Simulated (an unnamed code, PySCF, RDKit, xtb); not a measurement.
# CH3BFS: a search for the lowest isomer, part 2 of 2

Task: start from the formula CH3BFS (odd number of electrons), draw up candidate structures, narrow them down in stages, and characterise the one that lies lowest at 200 K.

xtb, the unnamed code and PySCF; isolated molecules.

## Step 11: c077a at CCSD(T)/def2-SVP

input.yaml reads:

```yaml
crystal:
  periodic: [false, false, false]
  atoms:
    - symbol: C
      position_ang: [0.488293, -0.368051, -1.113013]
    - symbol: B
      position_ang: [1.313674, 0.495052, -0.159445]
    - symbol: F
      position_ang: [2.588231, 0.184780, 0.109741]
    - symbol: S
      position_ang: [0.679752, 1.988512, 0.687395]
    - symbol: H
      position_ang: [-0.548837, -0.168829, -1.371064]
    - symbol: H
      position_ang: [0.917877, -1.247436, -1.589887]
    - symbol: H
      position_ang: [-0.568224, 1.955060, 0.177057]
basis:
  gaussian:
    orbitals: def2-SVP
magnetization:
  spin_polarized: true
  initial_magnetization: 1
correlation:
  method: ccsd_t
  frozen_orbitals: {B: 1, H: 0, S: 5, F: 1, C: 1}
scf:
  omitted_lower_state_checks: [cluster_reference]
```

Started as:

```bash
$ dft run input.yaml --threads 1 --pin off --max-ram 2610MiB --events-out events.jsonl --progress --plain --runs-dir runs
```

Output, shortened:

```text
Warning: RAYON_NUM_THREADS=1 ignored (pool sized by the plan → 1); use --threads N
Functional definition: HF
  name "HF"
[...]
733 factors; integrals over basis functions are off by at most 1.2e-3 eV
[...]
mean field -15267.72015235 eV, -561.0783667665 hartree, gradient 3.2e-6 eV, S^2 0.758479; 0 other end points of the search recorded, 0 dependent functions left out
8 core orbitals not correlated: weight in the atoms' cores, before any rotation towards them, 1.000 or more for the frozen orbitals, at most 0.000 for the correlated occupied ones
reference -15267.72015235 eV, -561.0783667665 hartree; 12, 11 occupied and 55, 56 virtual orbitals, 733 factors
second order -13.81223021 eV of doubles, -0.00000000 eV of singles
cycle   1  -14.46864435 eV  change   -6.6e-1 eV  update   9.0e-2
[...]
cycle  11  -14.91451004 eV  change   -3.5e-6 eV  update   1.9e-5
perturbative correction -0.37003505 eV, -0.0135985374 hartree
Total energy: -15283.00469745 eV, -561.6400634386 hartree
Checks for a lower state left out: cluster_reference
```

Run time: 21 s. Hardware: 1 thread of Intel Xeon at 2.50GHz (Skylake/Cascade Lake), shared host.

## Step 12: Free energies and the winner

Energies in kcal/mol from c078a; G adds the thermal terms to the CCSD(T)/def2-SVP + MP2/def2-TZVPP - MP2/def2-SVP energy. The columns left of the relaxed level are at the tight-binding geometries.

```csv
label,SMILES,spin,GFN2-xTB,HF/STO-3G,r2SCAN-D4/def2-SVP,B3LYP/6-31G*,HF/def2-SVP,MP2/def2-SVP,CCSD(T)/def2-SVP + MP2/def2-TZVPP - MP2/def2-SVP,G,share at equilibrium,T1
c078a,CB(F)[S],doublet,0.0,0.0,0.0,0.0,0.0,0.0,0.0,0.0,100.0 %,0.014
c077a,[CH2]B(F)S,doublet,19.2,26.8,9.5,14.0,12.5,14.3,11.0,9.0,< 0.1 %,0.015
c442a,[CH2]SBF,doublet,19.9,34.6,25.0,26.3,31.2,30.6,24.5,22.5,< 0.1 %,0.018
```

Lowest found: c078a, `CB(F)[S]`, a doublet of point group Cs. Bond lengths: C1–B2 1.573 Å, B2–F3 1.337 Å, B2–S4 1.807 Å, C1–H5 1.094 Å, C1–H6 1.099 Å, C1–H7 1.099 Å. Angles: C1–B2–F3 120.1°, C1–B2–S4 121.0°, F3–B2–S4 118.9°, B2–C1–H5 114.9°, B2–C1–H6 109.3°, B2–C1–H7 109.3°, H5–C1–H6 108.2°, H5–C1–H7 108.2°, H6–C1–H7 106.7°.

```xyz
7

C     0.1291    0.2487   -0.9328
B     1.3278    0.5278    0.0463
F     2.5455    0.0532   -0.2336
S     1.0914    1.4870    1.5588
H    -0.8279    0.6788   -0.6236
H    -0.0028   -0.8363   -1.0440
H     0.3755    0.6411   -1.9289
```

## Step 13: Density, orbitals and dipole (PBE0/def2-TZVPD)

input.yaml reads:

```yaml
crystal:
  periodic: [false, false, false]
  atoms:
    - {symbol: C, position_ang: [0.129088, 0.248711, -0.932762]}
    - {symbol: B, position_ang: [1.327793, 0.527845, 0.046257]}
    - {symbol: F, position_ang: [2.545470, 0.053198, -0.233566]}
    - {symbol: S, position_ang: [1.091449, 1.487047, 1.558821]}
    - {symbol: H, position_ang: [-0.827862, 0.678796, -0.623587]}
    - {symbol: H, position_ang: [-0.002828, -0.836294, -1.043956]}
    - {symbol: H, position_ang: [0.375543, 0.641085, -1.928880]}
basis:
  gaussian: {orbitals: def2-TZVPD}
magnetization: {spin_polarized: true, initial_magnetization: 1}
hamiltonian: {xc: pbe0}
output: {forces: true, orbitals: {seedname: orbitals}}
```

Started as:

```bash
$ dft run input.yaml --threads 1 --pin off --max-ram 2610MiB --events-out events.jsonl --progress --plain --runs-dir runs
```

Output, shortened:

```text
Warning: RAYON_NUM_THREADS=1 ignored (pool sized by the plan → 1); use --threads N
Functional definition: PBE0
  name "PBE0"
[...]
1004 factors; their error is unknown
[...]
mean field -15309.51483666 eV, -562.6142930854 hartree, gradient 3.7e-5 eV, S^2 0.755778; 2 other end points of the search recorded, 0 dependent functions left out
[...]
reference -15309.51488276 eV, -562.6142947795 hartree; 20, 19 occupied and 167, 168 virtual orbitals, 1004 factors
Total energy: -15309.51488276 eV, -562.6142947795 hartree
Atom 0 at     0.129088     0.248711    -0.932762 Å, force     0.069041     0.007785     0.041897 eV/Å
Atom 1 at     1.327793     0.527845     0.046257 Å, force    -0.051988     0.044156     0.052774 eV/Å
Atom 2 at     2.545470     0.053198    -0.233566 Å, force    -0.233491     0.093287     0.057663 eV/Å
Atom 3 at     1.091449     1.487047     1.558821 Å, force     0.052006    -0.179795    -0.280663 eV/Å
Atom 4 at    -0.827862     0.678796    -0.623587 Å, force     0.129752    -0.031464     0.003404 eV/Å
Atom 5 at    -0.002828    -0.836294    -1.043956 Å, force     0.035511     0.103623     0.020108 eV/Å
Atom 6 at     0.375543     0.641085    -1.928880 Å, force    -0.000832    -0.037592     0.104816 eV/Å
Dipole moment:    -0.244297    -0.022622    -0.141791 e Å
```

Run time: 35 s. Hardware: 1 thread of Intel Xeon at 2.50GHz (Skylake/Cascade Lake), shared host.

## Step 14: Frequencies after a tight-binding relaxation (GFN2-xTB)

start.xyz reads:

```xyz
7
c078a
C      0.129088     0.248711    -0.932762
B      1.327793     0.527845     0.046257
F      2.545470     0.053198    -0.233566
S      1.091449     1.487047     1.558821
H     -0.827862     0.678796    -0.623587
H     -0.002828    -0.836294    -1.043956
H      0.375543     0.641085    -1.928880
```

Started as:

```bash
$ xtb start.xyz --gfn 2 --ohess tight --uhf 1
```

Output, shortened:

```text
* xtb version 6.7.1
[...]
          :  # basis functions                  25          :
[...]
          :  # electrons                        23          :
[...]
          :  Hamiltonian                  GFN2-xTB          :
[...]
          :  net charge                          0          :
          :  unpaired electrons                  1          :
[...]
   *** convergence criteria satisfied after 15 iterations ***
[...]
   *** GEOMETRY OPTIMIZATION CONVERGED AFTER 7 ITERATIONS ***
[...]
   *** convergence criteria satisfied after 3 iterations ***
[...]
         ::                     SUMMARY                     ::
         :::::::::::::::::::::::::::::::::::::::::::::::::::::
         :: total energy             -12.902776410562 Eh    ::
         :: gradient norm              0.000278211567 Eh/a0 ::
         :: HOMO-LUMO gap              4.602359257721 eV    ::
         ::.................................................::
         :: SCC energy               -12.992599944481 Eh    ::
         :: -> isotropic ES            0.041400573295 Eh    ::
         :: -> anisotropic ES          0.000461797064 Eh    ::
         :: -> anisotropic XC          0.001850797481 Eh    ::
         :: -> dispersion             -0.002969298954 Eh    ::
         :: repulsion energy           0.089823533919 Eh    ::
         :: add. restraining           0.000000000000 Eh    ::
         :: total charge               0.000000000000 e     ::
         :::::::::::::::::::::::::::::::::::::::::::::::::::::
[...]
        12        1.1278           -0.4060070             -11.0480 (HOMO)
        13                         -0.2368734              -6.4457 (LUMO)
[...]
     #   Z          covCN         q      C6AA      α(0)
     1   6 C        3.678    -0.191    24.502     7.091
     2   5 B        2.520     0.411    16.903     7.128
     3   9 F        0.730    -0.263    11.913     4.076
     4  16 S        0.915    -0.152   145.465    20.400
     5   1 H        0.925     0.054     2.273     2.358
     6   1 H        0.925     0.070     2.082     2.257
     7   1 H        0.925     0.070     2.083     2.257
[...]
          | TOTAL ENERGY              -12.902776410562 Eh   |
          | TOTAL ENTHALPY            -12.853807161824 Eh   |
          | TOTAL FREE ENERGY         -12.888825470428 Eh   |
          | GRADIENT NORM               0.000278208325 Eh/α |
[...]
```

## Step 15: Electronic excitations (TD-PBE0/def2-SVPD)

input.xyz reads:

```xyz
7

C      0.129088     0.248711    -0.932762
B      1.327793     0.527845     0.046257
F      2.545470     0.053198    -0.233566
S      1.091449     1.487047     1.558821
H     -0.827862     0.678796    -0.623587
H     -0.002828    -0.836294    -1.043956
H      0.375543     0.641085    -1.928880
```

calc.py reads:

```python
from pyscf import gto, dft, tdscf

mol = gto.M(
    atom='input.xyz',
    spin=1,
    verbose=3,
    max_memory=1860,
    basis='def2-svpd',
)

mf = dft.UKS(mol, xc='pbe0')
mf = mf.density_fit(auxbasis='def2-universal-jkfit')
mf.grids.level = 2
mf.max_cycle = 100
mf.kernel()
if not mf.converged:
    mf = mf.newton().run(mf.mo_coeff, mf.mo_occ)

etot = mf.e_tot
print('Final energy', etot)

td = mf.TDA()
td.nstates = 5
td.kernel()
td.analyze()
roots = td.e * 27.211386
osc = td.oscillator_strength()
print('state   eV      nm      f')
for i, (w, f) in enumerate(zip(roots, osc), 1):
    print('%3d %9.4f %8.1f %9.5f' % (i, w, 1239.842 / w, f))
```

Started as:

```bash
$ OMP_NUM_THREADS=1 python calc.py
```

Output:

```text
WARN: HOMO -0.289838596511954 >= LUMO -0.289838596511954

converged SCF energy = -562.300365011951  <S^2> = 0.75458383  2S+1 = 2.0045786
Final energy -562.3003650119509
Excitation energies (eV)
[0.82699492 2.51521455 5.13376254 5.46895402 5.74150957]

** Excitation energies and oscillator strengths **
state   eV      nm      f
  1    0.8270   1499.2   0.00002
  2    2.5152    492.9   0.00251
  3    5.1338    241.5   0.00325
  4    5.4690    226.7   0.00355
  5    5.7415    215.9   0.00064
```

The roots found:

```csv
excited state,energy (eV),strength
1,0.827,0.0000
2,2.515,0.0025
3,5.134,0.0032
4,5.469,0.0036
5,5.742,0.0006
```

## Step 16: The cation at the same geometry (PBE0/def2-TZVPD)

Edit input.yaml of step 13 so:

```diff
@@ -11,5 +11,6 @@
 basis:
-  gaussian: {orbitals: def2-TZVPD}
-magnetization: {spin_polarized: true, initial_magnetization: 1}
-hamiltonian: {xc: pbe0}
-output: {forces: true, orbitals: {seedname: orbitals}}
+  gaussian:
+    orbitals: def2-TZVPD
+total_charge: 1
+hamiltonian:
+  xc: pbe0
```

Started as:

```bash
$ dft run input.yaml --threads 1 --pin off --max-ram 2610MiB --events-out events.jsonl --progress --plain --runs-dir runs
```

Output:

```text
Warning: RAYON_NUM_THREADS=1 ignored (pool sized by the plan → 1); use --threads N
[... 2 set-up lines as earlier in the session ...]
  parameter a = 0.25
  parameter kappa = 0.804
  parameter beta = 0.06672455060314922
  exchange = (1 - a)*pbe_x(kappa = kappa, mu = beta*pi^2/3) + a*exact_x
  correlation = pbe_c(beta = beta)
1004 factors; their error is unknown
mean field evaluation 1: about -15281.6193 eV, gradient 8.8e1 eV
mean field evaluation 2: about -15204.8985 eV, gradient 2.0e2 eV
mean field evaluation 4: about -15296.9369 eV, gradient 2.2e1 eV
mean field evaluation 8: about -15298.1644 eV, gradient 1.2e-1 eV
mean field evaluation 16: about -15298.1912 eV, gradient 6.5e-4 eV
mean field -15298.19118783 eV, -562.1981566662 hartree, gradient 3.0e-5 eV, S^2 0.000000; 2 other end points of the search recorded, 0 dependent functions left out
reference -15298.19122225 eV, -562.1981579314 hartree; 19, 19 occupied and 168, 168 virtual orbitals, 1004 factors
Total energy: -15298.19122225 eV, -562.1981579314 hartree
```

It took 15 s on 1 thread of Intel Xeon at 2.50GHz (Skylake/Cascade Lake), shared host.

Difference from the parent: 11.32 eV. Only this spin of the product was run; a higher spin can lie lower.

## Step 17: The anion at the same geometry (PBE0/def2-TZVPD)

Edit input.yaml of step 16 so:

```diff
@@ -13,4 +13,6 @@
     orbitals: def2-TZVPD
-total_charge: 1
+total_charge: -1
 hamiltonian:
-  xc: pbe0
+  xc: {name: PBE0}
+scf:
+  lower_state_search: off
```

Started as:

```bash
$ dft run input.yaml --threads 1 --pin off --max-ram 2610MiB --events-out events.jsonl --progress --plain --runs-dir runs
```

Output, shortened:

```text
Warning: RAYON_NUM_THREADS=1 ignored (pool sized by the plan → 1); use --threads N
[... 2 set-up lines as earlier in the session ...]
[...]
1004 factors; their error is unknown
[...]
mean field -15311.99345550 eV, -562.7053806476 hartree, gradient 4.5e-6 eV, S^2 0.000000; 0 other end points of the search recorded, 0 dependent functions left out
reference -15311.99349789 eV, -562.7053822055 hartree; 20, 20 occupied and 167, 167 virtual orbitals, 1004 factors
Total energy: -15311.99349789 eV, -562.7053822055 hartree
Checks for a lower state left out: stability, starts, cluster_reference, orbital_swaps, neighbouring_geometries, increment
```

It took 7.8 s on 1 thread of Intel Xeon at 2.50GHz (Skylake/Cascade Lake), shared host.

Parent less the species with the added electron: 2.48 eV.

## Step 18: The quartet at the same geometry (PBE0/def2-TZVPD)

input.yaml reads:

```yaml
crystal:
  periodic: [false, false, false]
  atoms:
    - symbol: C
      position_ang: [0.129088, 0.248711, -0.932762]
    - symbol: B
      position_ang: [1.327793, 0.527845, 0.046257]
    - symbol: F
      position_ang: [2.545470, 0.053198, -0.233566]
    - symbol: S
      position_ang: [1.091449, 1.487047, 1.558821]
    - symbol: H
      position_ang: [-0.827862, 0.678796, -0.623587]
    - symbol: H
      position_ang: [-0.002828, -0.836294, -1.043956]
    - symbol: H
      position_ang: [0.375543, 0.641085, -1.928880]
basis:
  gaussian:
    orbitals: def2-TZVPD
total_charge: 0
magnetization:
  spin_polarized: true
  initial_magnetization: 3
hamiltonian:
  xc: pbe0
```

Started as:

```bash
$ dft run input.yaml --threads 1 --pin off --max-ram 2610MiB --events-out events.jsonl --progress --plain --runs-dir runs
```

Output, shortened:

```text
Warning: RAYON_NUM_THREADS=1 ignored (pool sized by the plan → 1); use --threads N
[... 7 set-up lines as earlier in the session ...]
1004 factors; their error is unknown
mean field evaluation 1: about -15295.3828 eV, gradient 4.3e1 eV
mean field evaluation 2: about -15242.5881 eV, gradient 8.7e1 eV
mean field evaluation 4: about -15303.9262 eV, gradient 5.7e0 eV
mean field evaluation 8: about -15304.1135 eV, gradient 2.6e-1 eV
mean field evaluation 16: about -15304.1448 eV, gradient 3.4e-3 eV
mean field evaluation 32: about -15303.8629 eV, gradient 1.5e0 eV
mean field -15304.14482426 eV, -562.4169487697 hartree, gradient 4.3e-5 eV, S^2 3.759664; 4 other end points of the search recorded, 0 dependent functions left out
reference -15304.14487289 eV, -562.4169505569 hartree; 21, 18 occupied and 166, 169 virtual orbitals, 1004 factors
Total energy: -15304.14487289 eV, -562.4169505569 hartree
```

Wall time 32 s (1 thread of Intel Xeon at 2.50GHz (Skylake/Cascade Lake), shared host).

It lies 5.37 eV above the doublet.

## Step 19: Stability of the SCF solution (PBE0/def2-SVP)

input.py reads:

```python
from pyscf import gto, dft

system = gto.M(
    atom='''
C        0.129088       0.248711      -0.932762
B        1.327793       0.527845       0.046257
F        2.545470       0.053198      -0.233566
S        1.091449       1.487047       1.558821
H       -0.827862       0.678796      -0.623587
H       -0.002828      -0.836294      -1.043956
H        0.375543       0.641085      -1.928880
''',
    verbose=3,
    basis='def2-svp',
    spin=1,
    max_memory=1860,
)

myscf = dft.UKS(system, xc='pbe0')
myscf = myscf.density_fit(auxbasis='def2-universal-jkfit')
myscf.grids.level = 3
myscf.max_cycle = 100
myscf.kernel()
if not myscf.converged:
    myscf = myscf.newton().run(myscf.mo_coeff, myscf.mo_occ)

e_final = myscf.e_tot
print('E(%s) = %.9f' % ('PBE0', e_final))
mo_i, mo_e, stable_i, stable_e = myscf.stability(internal=True, external=True, return_status=True)
print('stable: internal', stable_i, 'external', stable_e)
```

Started as:

```bash
$ OMP_NUM_THREADS=1 python input.py
```

Output:

```text
WARN: HOMO -0.289091895841357 >= LUMO -0.289091895841357

converged SCF energy = -562.287940668866  <S^2> = 0.75388029  2S+1 = 2.0038765
E(PBE0) = -562.287940669
<class 'pyscf.df.df_jk.DFUKS'> wavefunction is stable in the internal stability analysis
<class 'pyscf.df.df_jk.DFUKS'> wavefunction is stable in the real -> complex stability analysis
<class 'pyscf.df.df_jk.DFUKS'> wavefunction has an UHF/UKS -> GHF/GKS instability
stable: internal True external False
```

The stability test raises a flag; for an open shell a flag towards a general spinor solution can be the free rotation of the spin.

## Step 20: What came out

The summary covers parts 1 to 2.

```
                                               quantity                                                                     value
                                 lowest structure found                                                     CB(F)[S], doublet, Cs
                                          next finalist                             [CH2]B(F)S, doublet, 9.0 kcal/mol higher in G
              share at equilibrium, among the finalists                                                                   100.0 %
                                                 funnel  80 starts, 60 minima at GFN2-xTB, 10 screening runs, 3 relaxed, 3 ranked
harmonic wavenumbers, lowest and highest (B3LYP/6-31G*)                                                         103 and 3135 cm⁻¹
                    rotational constants, same geometry                                               0.2898, 0.1497, 0.1006 cm⁻¹
                        dipole moment (PBE0/def2-TZVPD)                                                                    1.36 D
   HOMO energy (highest over α and β) (PBE0/def2-TZVPD)                                                                  -7.97 eV
    LUMO energy (lowest over α and β) (PBE0/def2-TZVPD)                                                                  -4.52 eV
                  lowest excitation (TD-PBE0/def2-SVPD)                                                       0.83 eV (f = 0.000)
     vertical ionisation energy (to the singlet cation)                                                                  11.32 eV
                             vertical electron affinity                                                                   2.48 eV
                          vertical quartet less doublet                                                                  +5.37 eV
```

In words: The search ends on `CB(F)[S]`. Among the finalists first place is clear (9.0 kcal/mol); structures outside the list aren't covered. GFN2-xTB, HF/STO-3G, r2SCAN-D4/def2-SVP, B3LYP/6-31G*, HF/def2-SVP and MP2/def2-SVP already put its bonding pattern lowest among the structures in one piece. One minimum inside the window was never screened. The stability test raises a flag; for an open shell a flag towards a general spinor solution can be the free rotation of the spin. The search is not exhaustive (a finite list of starts, one conformer a finalist), so a lower isomer can't be ruled out. Patterns outside the rules of the enumeration were met only by chance.
